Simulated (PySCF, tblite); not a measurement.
# C₃H₆LiO₃+, an ion with solvent molecules: infrared bands, NMR shifts, interaction energy, spin-spin couplings, K edges and electronic excitations, part 2 of 3

tblite 0.8.0 and PySCF 2.14.0. Atoms count from 0, parts from 1. Earlier steps stand in the parts before.

## (5) Counterpoise and decomposition: PBE0-D3(BJ)/def2-SVPD

What the job is given:

```
{"job": {"kind": "inter", "xc": "PBE0", "basis": "def2-SVPD", "disp": "d3bj", "pairs": false}, "charge": 1, "multiplicity": 1, "parts": [{"atoms": "0-0", "charge": 1, "multiplicity": 1}, {"atoms": "1-12", "charge": 0, "multiplicity": 1}]}
Li    -0.041463     0.793584     0.111294
C      3.254242     0.902242     2.011421
O      3.249001     2.173472     1.360830
C      2.250832     2.497245     0.598193
O      1.269476     1.765821     0.388368
O      2.401187     3.678096     0.082498
C      1.391302     4.201612    -0.780505
H      3.308411     0.095904     1.275654
H      2.363768     0.781788     2.634230
H      4.148479     0.902919     2.630537
H      0.452261     4.334738    -0.236802
H      1.236224     3.542006    -1.638441
H      1.772236     5.165328    -1.111069
```

Method: PBE0-D3(BJ)/def2-SVPD interaction energy, counterpoise and uncorrected, gas phase.

Output:

```text
part 1, own basis, geometry of the cluster
coarse grid: 1080 points
cycle   1  E = -7.2608544939  dE =  1.790e-01  |g| = 1.699e-02  |ddm| = 8.168e-01
cycle   2  E = -7.2609212538  dE = -6.676e-05  |g| = 1.678e-04  |ddm| = 2.216e-02
cycle   3  E = -7.2609212605  dE = -6.684e-09  |g| = 1.742e-06  |ddm| = 1.111e-04
final grid: 10848 points
cycle   4  E = -7.2582414372  dE = -1.734e-07  |g| = 8.272e-06  |ddm| = 1.178e-03
cycle   5  E = -7.2582414373  dE = -1.623e-11  |g| = 1.370e-07  |ddm| = 6.237e-06
converged SCF energy = -7.2582414373

part 2, own basis, geometry of the cluster
coarse grid: 10240 points
cycle   1  E = -342.7720906267  dE =  9.833e-01  |g| = 9.224e-01  |ddm| = 4.513e+00
cycle   2  E = -342.4495864872  dE =  3.225e-01  |g| = 1.601e+00  |ddm| = 2.315e+00
cycle   3  E = -342.9175451142  dE = -4.680e-01  |g| = 2.842e-01  |ddm| = 1.586e+00
cycle   4  E = -342.9321630786  dE = -1.462e-02  |g| = 7.097e-02  |ddm| = 3.354e-01
cycle   5  E = -342.9330439302  dE = -8.809e-04  |g| = 8.547e-03  |ddm| = 6.442e-02
cycle   6  E = -342.9330593837  dE = -1.545e-05  |g| = 2.417e-03  |ddm| = 1.709e-02
cycle   7  E = -342.9330606628  dE = -1.279e-06  |g| = 5.294e-04  |ddm| = 2.878e-03
final grid: 99480 points
cycle   8  E = -342.9977031528  dE = -1.754e-05  |g| = 1.252e-02  |ddm| = 8.079e-02
cycle   9  E = -342.9976785613  dE =  2.459e-05  |g| = 1.711e-02  |ddm| = 2.982e-02
cycle  10  E = -342.9977327566  dE = -5.420e-05  |g| = 1.608e-03  |ddm| = 1.665e-02
cycle  11  E = -342.9977332316  dE = -4.750e-07  |g| = 3.566e-04  |ddm| = 1.602e-03
cycle  12  E = -342.9977332543  dE = -2.277e-08  |g| = 1.179e-04  |ddm| = 4.342e-04
cycle  13  E = -342.9977332571  dE = -2.814e-09  |g| = 2.073e-05  |ddm| = 1.401e-04
cycle  14  E = -342.9977332572  dE = -8.424e-11  |g| = 6.001e-06  |ddm| = 3.981e-05
converged SCF energy = -342.9977332572

part 1, own basis, relaxed alone: E = -7.2582414373 (as before)

part 2, own basis, relaxed alone
coarse grid: 10240 points
cycle   1  E = -342.7829059409  dE =  9.699e-01  |g| = 9.074e-01  |ddm| = 4.569e+00
cycle   2  E = -342.5327253003  dE =  2.502e-01  |g| = 1.488e+00  |ddm| = 2.205e+00
cycle   3  E = -342.9259293244  dE = -3.932e-01  |g| = 2.296e-01  |ddm| = 1.464e+00
cycle   4  E = -342.9351973373  dE = -9.268e-03  |g| = 7.192e-02  |ddm| = 2.857e-01
cycle   5  E = -342.9361145233  dE = -9.172e-04  |g| = 8.257e-03  |ddm| = 6.443e-02
cycle   6  E = -342.9361290954  dE = -1.457e-05  |g| = 2.437e-03  |ddm| = 1.642e-02
cycle   7  E = -342.9361304005  dE = -1.305e-06  |g| = 4.624e-04  |ddm| = 2.868e-03
final grid: 99480 points
cycle   8  E = -343.0015357234  dE = -1.970e-05  |g| = 1.285e-02  |ddm| = 8.881e-02
cycle   9  E = -343.0015097470  dE =  2.598e-05  |g| = 1.765e-02  |ddm| = 3.069e-02
cycle  10  E = -343.0015668222  dE = -5.708e-05  |g| = 1.095e-03  |ddm| = 1.733e-02
cycle  11  E = -343.0015670570  dE = -2.348e-07  |g| = 2.508e-04  |ddm| = 1.198e-03
cycle  12  E = -343.0015670652  dE = -8.225e-09  |g| = 1.481e-04  |ddm| = 3.600e-04
cycle  13  E = -343.0015670695  dE = -4.230e-09  |g| = 2.134e-05  |ddm| = 1.473e-04
cycle  14  E = -343.0015670696  dE = -8.981e-11  |g| = 5.739e-06  |ddm| = 4.015e-05
converged SCF energy = -343.0015670696

cluster
final grid: 110328 points
cycle   1  E = -350.3101491639  dE = -2.045e-02  |g| = 3.176e-01  |ddm| = 3.730e+00
cycle   2  E = -350.2589323339  dE =  5.122e-02  |g| = 6.136e-01  |ddm| = 1.329e+00
cycle   3  E = -350.3306592842  dE = -7.173e-02  |g| = 2.392e-02  |ddm| = 7.851e-01
cycle   4  E = -350.3307615297  dE = -1.022e-04  |g| = 7.652e-03  |ddm| = 3.809e-02
cycle   5  E = -350.3307701410  dE = -8.611e-06  |g| = 3.433e-03  |ddm| = 1.573e-02
cycle   6  E = -350.3307722694  dE = -2.128e-06  |g| = 4.505e-04  |ddm| = 1.035e-02
cycle   7  E = -350.3307723104  dE = -4.091e-08  |g| = 1.415e-04  |ddm| = 6.937e-04
cycle   8  E = -350.3307723150  dE = -4.614e-09  |g| = 3.328e-05  |ddm| = 2.375e-04
cycle   9  E = -350.3307723152  dE = -2.262e-10  |g| = 1.198e-05  |ddm| = 8.651e-05
converged SCF energy = -350.3307723152

part 1 in the basis of the cluster
final grid: 110328 points
cycle   1  E = -7.2586812979  dE = -4.399e-04  |g| = 1.888e-03  |ddm| = 4.347e-01
cycle   2  E = -7.2586818431  dE = -5.451e-07  |g| = 1.031e-04  |ddm| = 2.442e-02
cycle   3  E = -7.2586818449  dE = -1.779e-09  |g| = 2.740e-06  |ddm| = 6.405e-04
cycle   4  E = -7.2586818449  dE = -1.138e-12  |g| = 2.935e-08  |ddm| = 3.056e-05
converged SCF energy = -7.2586818449

part 2 in the basis of the cluster
final grid: 110328 points
cycle   1  E = -342.9980978244  dE = -3.870e-04  |g| = 1.262e-03  |ddm| = 2.080e+00
cycle   2  E = -342.9980985028  dE = -6.783e-07  |g| = 5.430e-04  |ddm| = 9.131e-02
cycle   3  E = -342.9980985311  dE = -2.830e-08  |g| = 4.132e-04  |ddm| = 4.652e-03
cycle   4  E = -342.9980985610  dE = -2.993e-08  |g| = 1.190e-04  |ddm| = 7.319e-04
cycle   5  E = -342.9980985635  dE = -2.495e-09  |g| = 3.311e-05  |ddm| = 1.224e-04
cycle   6  E = -342.9980985637  dE = -1.891e-10  |g| = 7.162e-06  |ddm| = 7.096e-05
converged SCF energy = -342.9980985637

Interaction energy (kcal/mol)
  counterpoise      -47.429
  uncorrected       -47.948
  dispersion part    -0.998
  deformation         2.426
  binding           -45.003

Decomposition of the uncorrected value (kcal/mol)
  electrostatic     -42.621
  Pauli              21.444
  orbital           -25.774
  dispersion         -0.998

Charge of each part in the cluster: 0.977 0.023
```

Wall time 83 s (1 thread of Intel Xeon Platinum 8259CL at 2.50GHz, shared host); peak memory 0.62 GiB.

Contacts at this geometry (a selection, picked against the atoms' radii; other short pairs can be missing):

| atoms | distance (Å) | kind (by distance and angle) | angle (°) |
| --- | --- | --- | --- |
| Li0···O4 | 1.66 | bonding distance | – |
| Li0···C3 | 2.90 | inside the van der Waals sum | – |

The decomposition goes in steps from the parts' own densities: electrostatics between them unchanged, then the rise on making their orbitals orthogonal (called Pauli here; it holds the exchange-correlation between the parts too, so it can be small or negative at long range), then orbital relaxation, then the dispersion term. Charges of the parts share the cluster's density out in proportion to the parts' own densities.

The SCF energies in the log hold no dispersion term; the tabulated energies do.

The parts:

| part | SMILES | deformation (kcal/mol) | HOMO alone (eV) | charge in the cluster (e) |
| --- | --- | --- | --- | --- |
| 1 | [Li+] | 0.00 | -64.43 | 0.977 |
| 2 | COC(=O)OC | 2.43 | -8.57 | 0.023 |

0.38 electrons are displaced on forming the cluster; the change lies nearest to O4 28 %; C3 11 %; Li0 11 %; O2, O5 about 10 % each.

## (6) J couplings: B3LYP/pcJ-1

The job, as its differences from that of step 5:

```diff
@@ -1,2 +1,2 @@
-{"job": {"kind": "inter", "xc": "PBE0", "basis": "def2-SVPD", "disp": "d3bj", "pairs": false}, "charge": 1, "multiplicity": 1, "parts": [{"atoms": "0-0", "charge": 1, "multiplicity": 1}, {"atoms": "1-12", "charge": 0, "multiplicity": 1}]}
+{"job": {"kind": "j", "xc": "B3LYP", "basis": "pcJ-1"}, "charge": 1, "multiplicity": 1, "parts": [{"atoms": "0-0", "charge": 1, "multiplicity": 1}, {"atoms": "1-12", "charge": 0, "multiplicity": 1}]}
 Li    -0.041463     0.793584     0.111294
```

Method: B3LYP/pcJ-1 indirect spin-spin coupling, non-relativistic, gas phase.

Output:

```text
coarse grid: 11312 points
cycle   1  E = -350.7127049738  dE =  1.243e+00  |g| = 1.079e+00  |ddm| = 2.777e+00
cycle   2  E = -350.4027041669  dE =  3.100e-01  |g| = 1.732e+00  |ddm| = 1.232e+00
cycle   3  E = -350.8970755555  dE = -4.944e-01  |g| = 2.040e-01  |ddm| = 8.306e-01
cycle   4  E = -350.9023598447  dE = -5.284e-03  |g| = 1.179e-01  |ddm| = 1.699e-01
cycle   5  E = -350.9046049086  dE = -2.245e-03  |g| = 1.059e-02  |ddm| = 5.482e-02
cycle   6  E = -350.9046244588  dE = -1.955e-05  |g| = 2.917e-03  |ddm| = 8.380e-03
cycle   7  E = -350.9046262216  dE = -1.763e-06  |g| = 5.132e-04  |ddm| = 2.105e-03
final grid: 110328 points
cycle   8  E = -350.9824983122  dE = -2.928e-04  |g| = 9.677e-03  |ddm| = 3.007e-02
cycle   9  E = -350.9824904729  dE =  7.839e-06  |g| = 1.130e-02  |ddm| = 1.010e-02
cycle  10  E = -350.9825136689  dE = -2.320e-05  |g| = 1.821e-03  |ddm| = 5.907e-03
cycle  11  E = -350.9825140659  dE = -3.970e-07  |g| = 8.163e-04  |ddm| = 1.071e-03
cycle  12  E = -350.9825141753  dE = -1.095e-07  |g| = 2.348e-04  |ddm| = 4.577e-04
cycle  13  E = -350.9825141844  dE = -9.015e-09  |g| = 6.560e-05  |ddm| = 1.605e-04
cycle  14  E = -350.9825141851  dE = -7.192e-10  |g| = 1.475e-05  |ddm| = 3.680e-05
converged SCF energy = -350.9825141851

Indirect spin-spin couplings (Hz)
  i      j    bonds     total        FC       PSO       DSO        SD
  0 Li   2 O    3      0.106     0.105    -0.072     0.072     0.001
  0 Li   3 C    2      9.135     8.844     0.379    -0.187     0.099
  0 Li   4 O    1    -51.470   -51.675     0.430    -0.134    -0.092
  0 Li   5 O    3      0.107     0.105    -0.071     0.072     0.001
  1 C    2 O    1     19.168    22.634    -1.474    -0.123    -1.870
  1 C    3 C    2     -1.622    -1.308    -0.300    -0.020     0.005
  1 C    4 O    3     -1.743    -1.930     0.160    -0.004     0.032
  1 C    5 O    3     -1.837    -1.961     0.082     0.063    -0.021
  1 C    6 C    4      0.431     0.429     0.074    -0.090     0.018
  1 C    7 H    1    153.178   152.195     0.014     0.748     0.222
  1 C    8 H    1    152.092   151.098     0.018     0.758     0.217
  1 C    9 H    1    164.996   164.144    -0.118     0.676     0.294
  1 C   12 H    5      0.164     0.167     0.306    -0.327     0.018
  2 O    3 C    1     16.532     8.742     8.261    -0.204    -0.267
  2 O    4 O    2     -5.957    -1.610    -4.834    -0.024     0.512
  2 O    5 O    2     24.295    24.847    -1.529     0.005     0.973
  2 O    6 C    3     -1.835    -1.960     0.081     0.063    -0.021
  2 O    7 H    2     -1.209    -0.789    -0.648     0.097     0.131
  2 O    8 H    2     -0.910    -0.446    -0.682     0.101     0.117
  2 O    9 H    2    -15.286   -14.917    -0.509     0.017     0.123
  3 C    4 O    1     11.271     2.955     9.061    -0.183    -0.561
  3 C    5 O    1     16.564     8.773     8.262    -0.204    -0.267
  3 C    6 C    2     -1.622    -1.308    -0.299    -0.020     0.005
  3 C    7 H    3      0.984     1.226    -0.235     0.008    -0.015
  3 C    8 H    3      1.543     1.817    -0.298     0.049    -0.025
  3 C    9 H    3     11.905    11.845     0.545    -0.531     0.046
  3 C   10 H    3      1.045     1.291    -0.244     0.014    -0.016
  3 C   11 H    3      1.474     1.745    -0.292     0.045    -0.024
  3 C   12 H    3     11.926    11.865     0.546    -0.531     0.046
  4 O    5 O    2     -5.957    -1.612    -4.832    -0.024     0.510
  4 O    6 C    3     -1.746    -1.933     0.159    -0.004     0.032
  4 O    8 H    4     -0.163    -0.318     0.205    -0.104     0.055
  4 O    9 H    4     -0.198    -0.314    -0.149     0.245     0.021
  4 O   11 H    4     -0.154    -0.309     0.200    -0.100     0.054
  4 O   12 H    4     -0.202    -0.319    -0.150     0.245     0.021
  5 O    6 C    1     19.170    22.634    -1.472    -0.123    -1.869
  5 O   10 H    2     -1.158    -0.731    -0.654     0.098     0.129
  5 O   11 H    2     -0.946    -0.489    -0.677     0.101     0.119
  5 O   12 H    2    -15.264   -14.896    -0.508     0.017     0.123
  6 C    9 H    5      0.163     0.165     0.306    -0.327     0.018
  6 C   10 H    1    153.085   152.100     0.015     0.749     0.220
  6 C   11 H    1    152.148   151.154     0.018     0.757     0.218
  6 C   12 H    1    165.040   164.188    -0.118     0.677     0.294
  7 H    8 H    2    -10.908   -10.929     2.512    -2.491         -
  7 H    9 H    2    -13.259   -13.224     2.665    -2.700         -
  7 H   11 H    6      0.253     0.335     0.432    -0.514         -

== part 2 alone, relaxed ==
coarse grid: 10240 points
cycle   1  E = -343.3612661696  dE =  9.729e-01  |g| = 1.052e+00  |ddm| = 2.726e+00
cycle   2  E = -343.0159987938  dE =  3.453e-01  |g| = 1.767e+00  |ddm| = 1.407e+00
cycle   3  E = -343.5321125912  dE = -5.161e-01  |g| = 2.915e-01  |ddm| = 9.824e-01
cycle   4  E = -343.5456633794  dE = -1.355e-02  |g| = 1.082e-01  |ddm| = 2.212e-01
cycle   5  E = -343.5475104033  dE = -1.847e-03  |g| = 1.597e-02  |ddm| = 5.281e-02
cycle   6  E = -343.5475624160  dE = -5.201e-05  |g| = 4.071e-03  |ddm| = 1.323e-02
cycle   7  E = -343.5475655863  dE = -3.170e-06  |g| = 6.675e-04  |ddm| = 2.568e-03
final grid: 99480 points
cycle   8  E = -343.6242768061  dE = -1.707e-04  |g| = 8.210e-03  |ddm| = 1.433e-02
cycle   9  E = -343.6242684691  dE =  8.337e-06  |g| = 1.027e-02  |ddm| = 8.922e-03
cycle  10  E = -343.6242880363  dE = -1.957e-05  |g| = 1.236e-03  |ddm| = 5.451e-03
cycle  11  E = -343.6242881686  dE = -1.323e-07  |g| = 8.138e-04  |ddm| = 9.422e-04
cycle  12  E = -343.6242882770  dE = -1.084e-07  |g| = 2.311e-04  |ddm| = 4.744e-04
cycle  13  E = -343.6242882867  dE = -9.624e-09  |g| = 2.795e-05  |ddm| = 1.429e-04
cycle  14  E = -343.6242882868  dE = -1.226e-10  |g| = 8.964e-06  |ddm| = 2.266e-05
converged SCF energy = -343.6242882868

Indirect spin-spin couplings (Hz)
  i      j    bonds     total        FC       PSO       DSO        SD
  0 C    1 O    1     17.703    21.086    -1.362    -0.120    -1.901
  0 C    2 C    2     -1.073    -0.815    -0.245    -0.001    -0.013
  0 C    3 O    3     -1.751    -1.950     0.169    -0.001     0.031
  0 C    4 O    3     -2.028    -2.101     0.045     0.061    -0.033
  0 C    5 C    4      0.726     0.730     0.075    -0.090     0.011
  0 C    6 H    1    151.311   150.240     0.056     0.786     0.229
  0 C    7 H    1    151.282   150.207     0.082     0.776     0.218
  0 C    8 H    1    152.686   151.624     0.129     0.717     0.216
  0 C   11 H    5      0.160     0.167     0.305    -0.328     0.015
  1 O    2 C    1     18.563    12.386     6.463    -0.203    -0.083
  1 O    3 O    2     -6.593    -1.433    -5.770    -0.030     0.641
  1 O    4 O    2     26.305    26.816    -0.948     0.011     0.427
  1 O    5 C    3     -2.027    -2.080     0.030     0.061    -0.039
  1 O    6 H    2     -1.712    -1.161    -0.781     0.110     0.120
  1 O    7 H    2     -1.979    -1.489    -0.732     0.107     0.135
  1 O    8 H    2    -15.398   -14.881    -0.688     0.036     0.135
  1 O   10 H    4      0.460     0.334    -0.089     0.199     0.016
  2 C    3 O    1     25.573    17.509    10.353    -0.153    -2.136
  2 C    4 O    1     18.626    12.469     6.423    -0.204    -0.062
  2 C    5 C    2     -1.054    -0.798    -0.243    -0.003    -0.011
  2 C    6 H    3      1.591     1.897    -0.370     0.103    -0.038
  2 C    7 H    3      0.733     1.000    -0.281     0.043    -0.029
  2 C    8 H    3     11.051    11.053     0.475    -0.515     0.038
  2 C    9 H    3      0.036     0.243    -0.123    -0.068    -0.016
  2 C   10 H    3      3.470     3.840    -0.500     0.181    -0.050
  2 C   11 H    3      9.962     9.983     0.443    -0.490     0.026
  3 O    4 O    2     -6.556    -1.360    -5.845    -0.031     0.679
  3 O    5 C    3     -1.870    -2.127     0.209     0.000     0.048
  3 O    6 H    4     -0.201    -0.418     0.284    -0.113     0.046
  3 O    8 H    4     -0.410    -0.536    -0.151     0.260     0.018
  3 O   11 H    4     -0.263    -0.405    -0.124     0.248     0.019
  4 O    5 C    1     17.652    20.994    -1.334    -0.120    -1.889
  4 O    6 H    4      0.275     0.188    -0.109     0.189     0.007
  4 O    7 H    4      0.155     0.092    -0.124     0.187     0.001
  4 O    9 H    2     -3.061    -2.647    -0.668     0.099     0.156
  4 O   10 H    2     -1.681    -1.029    -0.858     0.113     0.094
  4 O   11 H    2    -14.554   -14.064    -0.669     0.039     0.140
  5 C    8 H    5      0.200     0.206     0.309    -0.332     0.017
  5 C    9 H    1    151.343   150.259     0.122     0.758     0.205
  5 C   10 H    1    150.861   149.794     0.018     0.798     0.251
  5 C   11 H    1    152.815   151.748     0.135     0.718     0.214
  6 H    7 H    2    -12.154   -12.190     2.392    -2.356         -
  6 H    8 H    2    -11.010   -10.986     2.680    -2.704         -
```

It took 1.8 min on 1 thread of Intel Xeon Platinum 8259CL at 2.50GHz, shared host; peak memory 0.95 GiB.

Couplings of 1 Hz or more, nine at most for each number of bonds, with means over like pairs (isotopes 13C, 1H, 7Li, 17O):

| pair | bonds | J (Hz) | Fermi contact (Hz) | dihedral (°) |
| --- | --- | --- | --- | --- |
| C1–H9 | 1 | 165.0 | 164.2 | – |
| C1–H7 | 1 | 153.1 | 152.1 | – |
| C1–H8 | 1 | 152.1 | 151.1 | – |
| Li0–O4 | 1 | -51.5 | -51.7 | – |
| C1–O2 | 1 | 19.2 | 22.6 | – |
| O2–C3 | 1 | 16.5 | 8.8 | – |
| C3–O4 | 1 | 11.3 | 3.0 | – |
| O2–O5 | 2 | 24.3 | 24.8 | – |
| O2–H9 | 2 | -15.3 | -14.9 | – |
| H7–H9 | 2 | -13.3 | -13.2 | – |
| H7–H8 | 2 | -10.9 | -10.9 | – |
| Li0–C3 | 2 | 9.1 | 8.8 | – |
| O2–O4 | 2 | -6.0 | -1.6 | – |
| C1–C3 | 2 | -1.6 | -1.3 | – |
| O2–H7 | 2 | -1.2 | -0.8 | – |
| C3–H9 | 3 | 11.9 | 11.9 | -176 |
| C1–O5 | 3 | -1.8 | -2.0 | -180 |
| C1–O4 | 3 | -1.7 | -1.9 | 0 |
| C3–H8 | 3 | 1.5 | 1.8 | -57 |
| C3–H7 | 3 | 1.0 | 1.3 | 65 |

The spin-dipole term was solved for some atoms only; pairs without it lack that part.

Quadrupole couplings from the field gradients of the same density:

| atom | isotope | eQq/h (MHz) | η |
| --- | --- | --- | --- |
| O2 | 17O | -10.6 | 0.24 |
| O5 | 17O | -10.6 | 0.24 |
| O4 | 17O | 7.673 | 0.89 |

What binding changes (parts relaxed alone, same level, their own basis):

| pair | alone (Hz) | in the cluster | change (Hz) |
| --- | --- | --- | --- |
| C3–O4 | 25.6 | 11.3 | -14.3 |
| C1–H9 | 152.7 | 165.0 | +12.3 |
| C6–H12 | 152.8 | 165.0 | +12.2 |
| H7–H9 | -11.0 | -13.3 | -2.2 |
| C3–O5 | 18.6 | 16.6 | -2.1 |
| O2–C3 | 18.6 | 16.5 | -2.0 |

(Part 2 of 3 ends here.)
